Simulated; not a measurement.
# BIr3Pd: what a guessed cell relaxes into

Aim: relax a trial structure of BIr3Pd and see where it ends.

Computed with an electronic-structure code (DFT PBE, scalar-relativistic, plane waves, PAW, unless a step's input says otherwise).

## Step 1: The structure to begin with

The structure is cubic, space group Pm-3m (No. 221). The conventional cell has a = 3.909 Å, b = 3.909 Å, c = 3.909 Å, α = 90.00°, β = 90.00°, γ = 90.00°. B (site symmetry m-3m) has 12 Ir at 2.76 Å as nearest neighbours. Pd (site symmetry m-3m) has 6 Ir at 1.95 Å as nearest neighbours. Ir (site symmetry 4/mmm) is surrounded by 2 Pd at 1.95 Å and 4 B at 2.76 Å and 8 Ir at 2.76 Å.

Coordinates:

```
CELL_PARAMETERS angstrom
3.90911 0.00000 0.00000
0.00000 3.90911 0.00000
0.00000 0.00000 3.90911
ATOMIC_POSITIONS crystal
B 0.50000 0.50000 0.50000
Pd 0.00000 0.00000 0.00000
Ir 0.50000 0.00000 0.00000
Ir 0.00000 0.50000 0.00000
Ir 0.00000 0.00000 0.50000
```

A structure generator made this guess: species swapped into a database cell of Na3ClO (Pm-3m, No. 221), with Ir on the Na sites, B on the Cl sites and Pd on the O sites. Its size is a rough estimate.

## Step 2: A first look at the guess

Input file input.yaml:

```yaml
crystal:
  lattice:
    - [3.90910851, 0.0, 0.0]
    - [0.0, 3.90910851, 0.0]
    - [0.0, 0.0, 3.90910851]
  atoms:
    - { symbol: B, position: [0.5, 0.5, 0.5] }
    - { symbol: Pd, position: [0.0, 0.0, 0.0] }
    - { symbol: Ir, position: [0.5, 0.0, 0.0] }
    - { symbol: Ir, position: [0.0, 0.5, 0.0] }
    - { symbol: Ir, position: [0.0, 0.0, 0.5] }
basis:
  ecutwfc: 420
kpoints:
  mp_grid: { grid: [4, 4, 4] }
hamiltonian:
  xc: pbe
scf:
  occupations: { method: gaussian, width: 0.1 }
  lower_state_search: "off"
output:
  forces: true
  stress: true
  eigenvalues: true
```

Run with:

```
$ dft run input.yaml --threads 1 --pin off --max-ram 2560MiB --backend cpu --events-out ev --progress --plain --runs-dir out
```

Log, shortened:

```text
[...]
SCF converged after 7 iterations
Free energy (F): -42899.079170 eV
[...]
E sigma→0 (E₀):  -42899.051948 eV
Entropy (-TS):   -0.054445 eV (-10.889 meV/atom)
Fermi energy:    25.599118 eV
[...]
--- Forces (eV/Å), atoms counted from 1 ---
  atom   1  B      0.00000000     0.00000000    -0.00000000
  atom   2  Pd    -0.00000000    -0.00000000    -0.00000000
  atom   3  Ir     0.00000000    -0.00000000    -0.00000000
  atom   4  Ir     0.00000000    -0.00000000     0.00000000
  atom   5  Ir     0.00000000     0.00000000     0.00000000
[...]
--- Stress (GPa, compression-positive) ---
      248.974485       0.000000       0.000000
        0.000000     248.974485       0.000000
        0.000000       0.000000     248.974485
  P = ⅓ Tr σ = 248.9745 GPa (2489.745 kbar)
--- Band table (eV; the first three rows and the last of 10) ---
[...]
```

It took 1.9 s on 1 thread of AMD EPYC 7R43 (Zen 3), shared host; peak memory 0.37 GiB.

Read-out: pressure 249.0 GPa, largest force 0.00 eV/Å, gap on this mesh none (metal). A cheap, loose relaxation comes first.

## Step 3: Rough relaxation on the coarse mesh

Edit input.yaml of step 2 so:

```diff
@@ -24 +24,6 @@
   eigenvalues: true
+relax:
+  adjacent_minimum: "off"
+  f_tol: 0.04
+  max_steps: 70
+  cell: { stress_tol: 0.4 }
```

Run with:

```
$ dft run input.yaml --threads 1 --pin off --max-ram 2560MiB --backend cpu --events-out ev --progress --plain --runs-dir out
```

Log:

```text
Warning: RAYON_NUM_THREADS=1 ignored (pool sized by the plan → 1); use --threads N
Engine: dft, x86_64-unknown-linux-gnu
Pseudopotentials: kind: paw
Pseudopotential: B, paw, valence charge 3, recommended cutoff 420 eV (normal), B.paw
Pseudopotential: Pd, paw, valence charge 18, recommended cutoff 420 eV (normal), Pd.paw
Pseudopotential: Ir, paw, valence charge 17, recommended cutoff 420 eV (normal), Ir.paw
Functional definition: PBE
  parameter kappa = 0.804
  parameter beta = 0.06672455060314922
  exchange = pbe_x(kappa = kappa, mu = beta*pi^2/3)
  correlation = pbe_c(beta = beta)
Crystal: 5 atoms, lattice volume = 59.736 Å³
Basis set: ecut = 420 eV, 1189 PW (Γ), exchange–correlation on 54×54×54 points (8 copies of the dense FFT grid, shifted against one another)
Bands: 44, of which v1, the nominal top of the filled ones, is band 36 counted from 1 (35 counted from 0)
Symmetry: 48 space group operations
Space group: Pm-3m (ITA 221), of the structure as read, at distance tolerance 3.9e-5 Å
k-points: 10 of 64
Non-local potential: B, projectors of the file, l = 0: 2, l = 1: 2, l = 2: 1
Non-local potential: Pd, projectors of the file, l = 0: 2, l = 1: 2, l = 2: 2, l = 3: 1
Non-local potential: Ir, projectors of the file, l = 0: 3, l = 1: 2, l = 2: 2, l = 3: 1
PAW form: soft (Blöchl's): semilocal exchange-correlation on the pseudo side does not see the compensation charge
PAW one-centre angular grid: B, 110 points (default); XC on 64 Gauss nodes
PAW one-centre angular grid: Pd, 590 points (default); XC on 64 Gauss nodes
PAW one-centre angular grid: Ir, 590 points (default); XC on 64 Gauss nodes
Initial density: superposition of atomic densities (neutral atoms: chi_scale 0, normalization atom), corrected by the library's trained network
Initial wavefunctions: pseudopotential atomic-orbital guess
Functional: x = pbe(κ = 0.804, μ = 0.2195149727645171), c = pbe(β = 0.06672455060314922)
SCF iter   1: F=—  HF=-42899.088631 eV  |F-HF|=—  |Δ(HF+E_count)|=         —  Δρ=2.03e-2  dr2=2.05e-1  ethr=1.77e-3  ⟨swp⟩=6.0  Hψ=1669  notcnv=0
preconditioner: auto → Kerker (q_TF=auto, 2.815 Å⁻¹)  [metal: Δε(μ)=0.084 eV  Ē_g=8.896 eV  σ=0.100 eV  W_gap=0.44  n_scr=26 (ndim 8)  ℏωp=30.4 eV  f_vac=0.000  D(μ)=8.80/eV (n_scr^D=146)]
SCF iter   2: F=—  HF=-42899.085225 eV  |F-HF|=—  |Δ(HF+E_count)|=   3.41e-3  Δρ=9.35e-3  dr2=3.26e-2  ethr=2.84e-4  ⟨swp⟩=1.3  Hψ=529  notcnv=0
SCF iter   3: F=—  HF=-42899.079150 eV  |F-HF|=—  |Δ(HF+E_count)|=   6.08e-3  Δρ=2.23e-3  dr2=1.44e-3  ethr=4.53e-5  ⟨swp⟩=2.6  Hψ=683  notcnv=0
SCF iter   4: F=—  HF=-42899.079117 eV  |F-HF|=—  |Δ(HF+E_count)|=   3.28e-5  Δρ=4.53e-4  dr2=1.19e-4  ethr=2.00e-6  ⟨swp⟩=1.7  Hψ=508  notcnv=0
SCF iter   5: F=—  HF=-42899.079102 eV  |F-HF|=—  |Δ(HF+E_count)|=   1.51e-5  Δρ=1.12e-4  dr2=6.16e-6  ethr=1.66e-7  ⟨swp⟩=1.9  Hψ=516  notcnv=0
SCF iter   6: F=—  HF=-42899.079170 eV  |F-HF|=—  |Δ(HF+E_count)|=   6.79e-5  Δρ=1.86e-5  dr2=2.25e-7  ethr=8.56e-9  ⟨swp⟩=2.1  Hψ=618  notcnv=0
SCF iter   7: F=-42899.079170 eV  HF=-42899.079170 eV  |F-HF|=4.15e-10  |Δ(HF+E_count)|=  8.08e-10  Δρ=4.22e-6  dr2=6.51e-9  ethr=1.39e-10  ⟨swp⟩=7.1  Hψ=1555  notcnv=0
SCF 1 converged in 7 iterations: F = -42899.079170 eV  dr2 = 6.51e-9
relax step   1: F+E_penalty+E_count = -42899.07917011 eV  Δ(F+E_penalty+E_count) = +0.000e0 eV  max|allowed force component| = 2.052e-29 eV/Å  Δτ_max = 0.0000 Å  P = +248.974 GPa  Ω = 59.736 Å³  (7 SCF iters, dr2 threshold 1.00e-7 eV, accepted)
Crystal: 5 atoms, lattice volume = 68.905 Å³
Basis set: ecut = 420 eV, 1357 PW (Γ), exchange–correlation on 54×54×54 points (8 copies of the dense FFT grid, shifted against one another)
Initial density: handed on by an earlier stage of this run
Initial wavefunctions: those handed on with the density
iter 1 solved again at ethr=5.58e-4 eV; its pass at ethr=3.10e-3 eV (dr2=4.02e-1 eV) is discarded
SCF iter   1: F=—  HF=-42909.685658 eV  |F-HF|=—  |Δ(HF+E_count)|=         —  Δρ=2.09e-2  dr2=4.00e-1  ethr=5.58e-4  ⟨swp⟩=1.0  Hψ=1903  notcnv=0
preconditioner: auto → Kerker (q_TF=auto, 2.748 Å⁻¹)  [metal: Δε(μ)=0.019 eV  Ē_g=7.640 eV  σ=0.100 eV  W_gap=0.11  n_scr=26 (ndim 8)  ℏωp=28.3 eV  f_vac=0.000  D(μ)=13.80/eV (n_scr^D=250)]
SCF iter   2: F=—  HF=-42909.635612 eV  |F-HF|=—  |Δ(HF+E_count)|=   5.00e-2  Δρ=1.10e-2  dr2=1.16e-1  ethr=5.55e-4  ⟨swp⟩=1.0  Hψ=440  notcnv=0
SCF iter   3: F=—  HF=-42909.612727 eV  |F-HF|=—  |Δ(HF+E_count)|=   2.29e-2  Δρ=2.06e-3  dr2=2.55e-3  ethr=1.61e-4  ⟨swp⟩=2.5  Hψ=808  notcnv=0
SCF iter   4: F=—  HF=-42909.612228 eV  |F-HF|=—  |Δ(HF+E_count)|=   4.99e-4  Δρ=4.69e-4  dr2=8.56e-5  ethr=3.54e-6  ⟨swp⟩=1.5  Hψ=483  notcnv=0
SCF iter   5: F=—  HF=-42909.612270 eV  |F-HF|=—  |Δ(HF+E_count)|=   4.23e-5  Δρ=1.14e-4  dr2=1.09e-5  ethr=1.19e-7  ⟨swp⟩=2.1  Hψ=733  notcnv=0
SCF iter   6: F=—  HF=-42909.612269 eV  |F-HF|=—  |Δ(HF+E_count)|=   9.39e-7  Δρ=4.44e-5  dr2=1.57e-6  ethr=1.52e-8  ⟨swp⟩=2.4  Hψ=619  notcnv=0
SCF iter   7: F=-42909.612269 eV  HF=-42909.612269 eV  |F-HF|=3.22e-8  |Δ(HF+E_count)|=   1.69e-7  Δρ=9.42e-6  dr2=5.63e-8  ethr=6.94e-10  ⟨swp⟩=5.3  Hψ=1608  notcnv=0
SCF 2 converged in 7 iterations: F = -42909.612269 eV  dr2 = 5.63e-8
relax step   2: F+E_penalty+E_count = -42909.61226908 eV  Δ(F+E_penalty+E_count) = -1.053e1 eV  max|allowed force component| = 4.402e-29 eV/Å  Δτ_max = 0.0000 Å  P = +131.858 GPa  Ω = 68.905 Å³  energy of the carried Pulay correction = -1.503e-2 eV  (7 SCF iters, dr2 threshold 5.00e-7 eV, accepted)
Crystal: 5 atoms, lattice volume = 78.967 Å³
Basis set: ecut = 420 eV, 1551 PW (Γ), exchange–correlation on 54×54×54 points (8 copies of the dense FFT grid, shifted against one another)
iter 1 solved again at ethr=9.79e-4 eV; its pass at ethr=3.10e-3 eV (dr2=7.05e-1 eV) is discarded
SCF iter   1: F=—  HF=-42915.582405 eV  |F-HF|=—  |Δ(HF+E_count)|=         —  Δρ=2.30e-2  dr2=7.06e-1  ethr=9.79e-4  ⟨swp⟩=1.0  Hψ=1875  notcnv=0
preconditioner: auto → Kerker (q_TF=auto, 2.687 Å⁻¹)  [metal: Δε(μ)=0.028 eV  Ē_g=6.550 eV  σ=0.100 eV  W_gap=0.15  n_scr=26 (ndim 8)  ℏωp=26.4 eV  f_vac=0.000  D(μ)=16.29/eV (n_scr^D=304)]
SCF iter   2: F=—  HF=-42915.514225 eV  |F-HF|=—  |Δ(HF+E_count)|=   6.82e-2  Δρ=1.08e-2  dr2=1.69e-1  ethr=9.79e-4  ⟨swp⟩=1.0  Hψ=440  notcnv=0
SCF iter   3: F=—  HF=-42915.486501 eV  |F-HF|=—  |Δ(HF+E_count)|=   2.77e-2  Δρ=2.80e-3  dr2=1.04e-2  ethr=2.35e-4  ⟨swp⟩=1.0  Hψ=480  notcnv=0
SCF iter   4: F=—  HF=-42915.485209 eV  |F-HF|=—  |Δ(HF+E_count)|=   1.29e-3  Δρ=7.45e-4  dr2=2.42e-4  ethr=1.45e-5  ⟨swp⟩=2.0  Hψ=579  notcnv=0
SCF iter   5: F=—  HF=-42915.485424 eV  |F-HF|=—  |Δ(HF+E_count)|=   2.15e-4  Δρ=1.20e-4  dr2=1.78e-5  ethr=3.37e-7  ⟨swp⟩=2.0  Hψ=608  notcnv=0
SCF iter   6: F=—  HF=-42915.485422 eV  |F-HF|=—  |Δ(HF+E_count)|=   1.44e-6  Δρ=3.73e-5  dr2=9.52e-7  ethr=2.47e-8  ⟨swp⟩=1.9  Hψ=551  notcnv=0
SCF iter   7: F=-42915.485422 eV  HF=-42915.485422 eV  |F-HF|=2.18e-8  |Δ(HF+E_count)|=   1.07e-8  Δρ=7.74e-6  dr2=6.18e-8  ethr=6.94e-10  ⟨swp⟩=6.1  Hψ=1611  notcnv=0
SCF 3 converged in 7 iterations: F = -42915.485422 eV  dr2 = 6.18e-8
relax step   3: F+E_penalty+E_count = -42915.48542240 eV  Δ(F+E_penalty+E_count) = -5.873e0 eV  max|allowed force component| = 6.176e-30 eV/Å  Δτ_max = 0.0000 Å  P = +62.583 GPa  Ω = 78.967 Å³  energy of the carried Pulay correction = -2.926e-2 eV  (7 SCF iters, dr2 threshold 5.00e-7 eV, accepted)
[... from here on, the SCF cycles and remarks between the steps are left out ...]
relax step   4: F+E_penalty+E_count = -42918.16729694 eV  Δ(F+E_penalty+E_count) = -2.682e0 eV  max|allowed force component| = 6.416e-30 eV/Å  Δτ_max = 0.0000 Å  P = +19.486 GPa  Ω = 89.965 Å³  energy of the carried Pulay correction = -4.267e-2 eV  (7 SCF iters, dr2 threshold 5.00e-7 eV, accepted)
relax step   5: F+E_penalty+E_count = -42918.54954738 eV  Δ(F+E_penalty+E_count) = -3.823e-1 eV  max|allowed force component| = 1.890e-29 eV/Å  Δτ_max = 0.0000 Å  P = -4.430 GPa  Ω = 98.969 Å³  energy of the carried Pulay correction = -5.231e-2 eV  (8 SCF iters, dr2 threshold 5.00e-7 eV, accepted)
relax step   6: F+E_penalty+E_count = -42918.57716321 eV  Δ(F+E_penalty+E_count) = -2.762e-2 eV  max|allowed force component| = 1.191e-29 eV/Å  Δτ_max = 0.0000 Å  P = -0.127 GPa  Ω = 97.168 Å³  energy of the carried Pulay correction = -5.047e-2 eV  (6 SCF iters, dr2 threshold 5.00e-7 eV, accepted)
relax step   7: F+E_penalty+E_count = -42919.25230244 eV  Δ(F+E_penalty+E_count) = -6.751e-1 eV  max|allowed force component| = 9.704e-30 eV/Å  Δτ_max = 0.0000 Å  P = +10.771 GPa  Ω = 97.168 Å³  stress off target by 1.08e1 GPa  SCF on the basis re-selected at this cell (its energy is not comparable with the rows above)  (8 SCF iters)
relax step   8: F+E_penalty+E_count = -42919.45909827 eV  Δ(F+E_penalty+E_count) = -2.068e-1 eV  max|allowed force component| = 5.154e-30 eV/Å  Δτ_max = 0.0000 Å  P = +4.413 GPa  Ω = 101.661 Å³  energy of the carried Pulay correction = -2.385e-3 eV  (6 SCF iters, dr2 threshold 5.00e-7 eV, accepted)
relax step   9: F+E_penalty+E_count = -42919.50774601 eV  Δ(F+E_penalty+E_count) = -4.865e-2 eV  max|allowed force component| = 1.141e-29 eV/Å  Δτ_max = 0.0000 Å  P = +0.569 GPa  Ω = 105.031 Å³  energy of the carried Pulay correction = -4.889e-3 eV  (6 SCF iters, dr2 threshold 5.00e-7 eV, accepted)
relax step  10: F+E_penalty+E_count = -42919.50827519 eV  Δ(F+E_penalty+E_count) = -5.292e-4 eV  max|allowed force component| = 1.429e-28 eV/Å  Δτ_max = 0.0000 Å  P = +0.040 GPa  Ω = 105.548 Å³  energy of the carried Pulay correction = -5.339e-3 eV  (6 SCF iters, dr2 threshold 5.00e-7 eV, accepted)
iter 1 solved again at ethr=1.41e-7 eV; its pass at ethr=3.10e-3 eV (dr2=1.01e-4 eV) is discarded
SCF iter   1: F=—  HF=-42919.510209 eV  |F-HF|=—  |Δ(HF+E_count)|=         —  Δρ=3.98e-4  dr2=7.17e-6  ethr=1.41e-7  ⟨swp⟩=2.8  Hψ=2626  notcnv=0
preconditioner: auto → Kerker (q_TF=auto, 2.560 Å⁻¹)  [metal: Δε(μ)=0.004 eV  Ē_g=4.637 eV  σ=0.100 eV  W_gap=0.02  n_scr=26 (ndim 8)  ℏωp=22.9 eV  f_vac=0.000  D(μ)=20.71/eV (n_scr^D=388)]
SCF iter   2: F=—  HF=-42919.510820 eV  |F-HF|=—  |Δ(HF+E_count)|=   6.11e-4  Δρ=2.03e-4  dr2=1.79e-6  ethr=9.96e-9  ⟨swp⟩=2.0  Hψ=720  notcnv=0
SCF iter   3: F=—  HF=-42919.511084 eV  |F-HF|=—  |Δ(HF+E_count)|=   2.64e-4  Δρ=6.30e-6  dr2=7.37e-9  ethr=2.48e-9  ⟨swp⟩=2.0  Hψ=754  notcnv=0
iter 4 did not close the SCF: its close was put off for the readings that it lacked (scf_convergence_deferred on its scf_iter line)
SCF iter   4: F=-42919.511084 eV  HF=-42919.511084 eV  |F-HF|=1.16e-10  |Δ(HF+E_count)|=   1.26e-7  Δρ=8.22e-7  dr2=4.85e-10  ethr=1.02e-11  ⟨swp⟩=2.0  Hψ=647  notcnv=0
iter 5 did not close the SCF: its close was put off for the readings that it lacked (scf_convergence_deferred on its scf_iter line)
SCF iter   5: F=-42919.511084 eV  HF=-42919.511084 eV  |F-HF|=4.37e-11  |Δ(HF+E_count)|=  5.82e-11  Δρ=3.08e-7  dr2=6.26e-11  ethr=1.00e-12  ⟨swp⟩=2.1  Hψ=770  notcnv=0
SCF iter   6: F=-42919.511084 eV  HF=-42919.511084 eV  |F-HF|=7.28e-12  |Δ(HF+E_count)|=  4.37e-11  Δρ=1.14e-7  dr2=1.13e-11  ethr=1.00e-12  ⟨swp⟩=1.2  Hψ=922  notcnv=0
SCF 11 converged in 6 iterations: F = -42919.511084 eV  dr2 = 1.13e-11
relax step  11: F+E_penalty+E_count = -42919.51108366 eV  Δ(F+E_penalty+E_count) = -2.808e-3 eV  max|allowed force component| = 1.564e-28 eV/Å  Δτ_max = 0.0000 Å  P = -0.053 GPa  Ω = 105.548 Å³  stress off target by 5.33e-2 GPa  SCF on the basis re-selected at this cell (its energy is not comparable with the rows above)  (6 SCF iters)
basis re-selected at this cell: Δ(F+E_penalty+E_count) = -2.808e-3 eV, ΔP = -0.094 GPa vs the last step (what re-selecting the basis moved, of the pressure what is left beyond the Pulay correction that the steps carried, after the strain that the cell walked since its last selection, with what the two solves' SCF thresholds leave and, on support functions, any second-order correction that the steps lacked; it is no measure of the basis error at this ecutwfc). This SCF's stress stands 5.33e-2 GPa from its target on what of the cell is left free (relax.cell.stress_tol is 4.00e-1 GPa) and its largest allowed force component is 1.56e-28 eV/Å (relax.f_tol is 4.00e-2 eV/Å): within both
SCF converged after 6 iterations
Free energy (F): -42919.511084 eV
Harris-Foulkes:  -42919.511084 eV  (|F-HF|=7.28e-12)
Internal energy: -42919.407533 eV  (E = F + TS)
E sigma→0 (E₀):  -42919.459308 eV
Entropy (-TS):   -0.103551 eV (-20.710 meV/atom)
Fermi energy:    11.724732 eV
--- Per-component energies (eV) ---
  E_band       = -1169.365810
  E_kinetic    = 2411.468284
  E_local      = -9921.846159  (includes V_loc(G=0)·N_el)
  E_nonlocal   = 457.101606
  E_hartree    = 4022.260373
  E_xc         = -989.851988
  E_vxc        = -1129.742886  (∫ρ·V_xc dr)
  E_paw        = -31500.744454  (= ΣΔE_a)
  E_vpaw       = -1030.868039  (= ΣTr[D̂ρ^β])
  E_aug_tail   = 0.000324  (compensation charges beyond the density's cutoff)
  E_ewald      = -7397.795520
  E_smearing   = -0.103551  (= −TS)
  E_closure    = -0.000000  (closes the sum)
  Σ components = -42919.511084   (vs F -42919.511084, Δ=0.00e0)
--- Forces (eV/Å), atoms counted from 1 ---
  atom   1  B     -0.00000000    -0.00000000    -0.00000000
  atom   2  Pd     0.00000000     0.00000000     0.00000000
  atom   3  Ir     0.00000000     0.00000000    -0.00000000
  atom   4  Ir    -0.00000000    -0.00000000     0.00000000
  atom   5  Ir     0.00000000     0.00000000     0.00000000
  max |Σ_I F_I| component: 1.86e-28 eV/Å
--- Stress (GPa, compression-positive) ---
       -0.053327       0.000000      -0.000000
        0.000000      -0.053327       0.000000
       -0.000000       0.000000      -0.053327
  P = ⅓ Tr σ = -0.0533 GPa (-0.533 kbar)
--- Band table (eV; the first three rows and the last of 10) ---
  k-point 0: bands = ["-79.6212", "-79.6163", "-79.6163", "-74.3863", "-40.2530", "-40.2530", "-40.2530", "-36.8316", "-36.8316", "-36.8316", "-36.3229", "-36.3229", "-36.3229", "-36.3196", "-36.3196", "-36.3196", "4.1947", "4.7225", "4.7225", "5.6188", "5.6188", "5.6188", "6.4948", "9.4261", "9.4261", "10.8982", "10.8982", "10.8982", "11.0937", "11.6671", "11.6671", "11.6671", "11.8117", "11.8117", "11.8117", "11.8869", "11.8869", "11.8869", "12.0132", "12.9846", "12.9846", "15.6347", "15.6347", "15.6347"]
  k-point 1: bands = ["-79.6206", "-79.6168", "-79.6163", "-74.3869", "-40.2525", "-40.2525", "-40.2041", "-36.8965", "-36.8316", "-36.8316", "-36.3231", "-36.3229", "-36.3229", "-36.3204", "-36.3204", "-36.3196", "4.5219", "4.7349", "5.3233", "5.6402", "5.9030", "5.9030", "6.7104", "9.0378", "9.7481", "10.3475", "10.3475", "10.3713", "10.6975", "10.6975", "10.8398", "11.6676", "11.7064", "11.7361", "11.7361", "11.8027", "11.8472", "12.2284", "12.9070", "13.0387", "13.0387", "14.7257", "15.9383", "15.9383"]
  k-point 2: bands = ["-79.6196", "-79.6175", "-79.6163", "-74.3875", "-40.2521", "-40.2521", "-40.1535", "-36.9633", "-36.8316", "-36.8316", "-36.3233", "-36.3229", "-36.3229", "-36.3212", "-36.3212", "-36.3198", "4.7473", "4.7841", "5.6619", "6.1342", "6.2715", "6.2715", "7.3857", "8.9287", "9.1815", "9.5618", "9.5618", "10.3104", "10.4277", "10.4277", "10.7805", "10.8713", "11.1280", "11.3816", "11.6681", "11.7057", "11.7057", "11.7949", "12.8537", "13.9058", "13.9058", "15.1477", "15.7354", "15.7354"]
  k-point 9: bands = ["-79.6175", "-79.6175", "-79.6175", "-74.3899", "-40.1517", "-40.1517", "-40.1517", "-36.9962", "-36.9466", "-36.9466", "-36.3442", "-36.3442", "-36.3442", "-36.3019", "-36.3019", "-36.3019", "6.5340", "7.1447", "7.1447", "7.1447", "7.2172", "7.2172", "7.5910", "7.5910", "7.5910", "9.8408", "9.8408", "9.8408", "10.0337", "10.0337", "10.0337", "10.0405", "11.1378", "11.3417", "11.3417", "11.5752", "11.5752", "11.5752", "11.7282", "11.7282", "11.7282", "13.3716", "13.3716", "13.3716"]
--- Relaxed structure (9 steps of the walk, 9 accepted, 2 SCFs on fresh bases) ---
  F+E_penalty+E_count = -42919.51108366 eV   max|allowed force component| = 1.564e-28 eV/Å   (the final SCF, on the basis selected at the relaxed cell)
  cell:  # Å, volume = 105.5485 Å³
    - [4.725894270922309, 6.16272504991098e-33, 5.135813185032629e-33]
    - [4.108399775897927e-33, 4.725894270922308, 7.703719777548943e-34]
    - [3.338278570271209e-33, 1.0271626370065257e-33, 4.725894270922309]
  atoms:
    - { symbol: B, position: [0.49999999999999994, 0.49999999999999994, 0.49999999999999994] }
    - { symbol: Pd, position: [2.065653206046994e-36, -4.1697968457224346e-37, 2.052823061926691e-37] }
    - { symbol: Ir, position: [0.49999999999999994, 3.047159231786366e-37, -5.132057652427923e-38] }
    - { symbol: Ir, position: [3.124140097433971e-36, 0.49999999999999994, 7.698086485520512e-38] }
    - { symbol: Ir, position: [3.2524415388151017e-36, 3.047159232043379e-37, 0.49999999999999994] }
```

It took 25 s on 1 thread of AMD EPYC 7R43 (Zen 3), shared host; peak memory 0.43 GiB.

The steps of the relaxation:

| step | E - E(step 1) (eV/cell) | largest force component (eV/Å) | pressure (GPa) | volume (Å³) |
| --- | --- | --- | --- | --- |
| 1 | 0.0000 | 0.0000 | 248.97 | 59.74 |
| 2 | -10.5331 | 0.0000 | 131.86 | 68.90 |
| 3 | -16.4063 | 0.0000 | 62.58 | 78.97 |
| 4 | -19.0881 | 0.0000 | 19.49 | 89.96 |
| 5 | -19.4704 | 0.0000 | -4.43 | 98.97 |
| 6 | -19.4980 | 0.0000 | -0.13 | 97.17 |
| 7 | -20.1731 | 0.0000 | 10.77 | 97.17 |
| 8 | -20.3799 | 0.0000 | 4.41 | 101.66 |
| 9 | -20.4286 | 0.0000 | 0.57 | 105.03 |
| 10 | -20.4291 | 0.0000 | 0.04 | 105.55 |
| 11 | -20.4319 | 0.0000 | -0.05 | 105.55 |

Step 1 is the start. Steps 7, 11 each repeat the geometry before them on a plane-wave basis chosen anew, so the energy can jump there without any move.

|  | before | after | change |
| --- | --- | --- | --- |
| a (Å) | 3.909 | 4.726 | +20.9 % |
| b (Å) | 3.909 | 4.726 | +20.9 % |
| c (Å) | 3.909 | 4.726 | +20.9 % |
| volume (Å³/atom) | 11.95 | 21.11 | +76.7 % |
| shortest distance (Å) | 1.955 | 2.363 | +20.9 % |
| space group (0.01 Å) | Pm-3m | Pm-3m | same |

Forces and stress were held to the start's 48 operations: a distortion of lower symmetry was not tested.

[end of part 1 of 2]
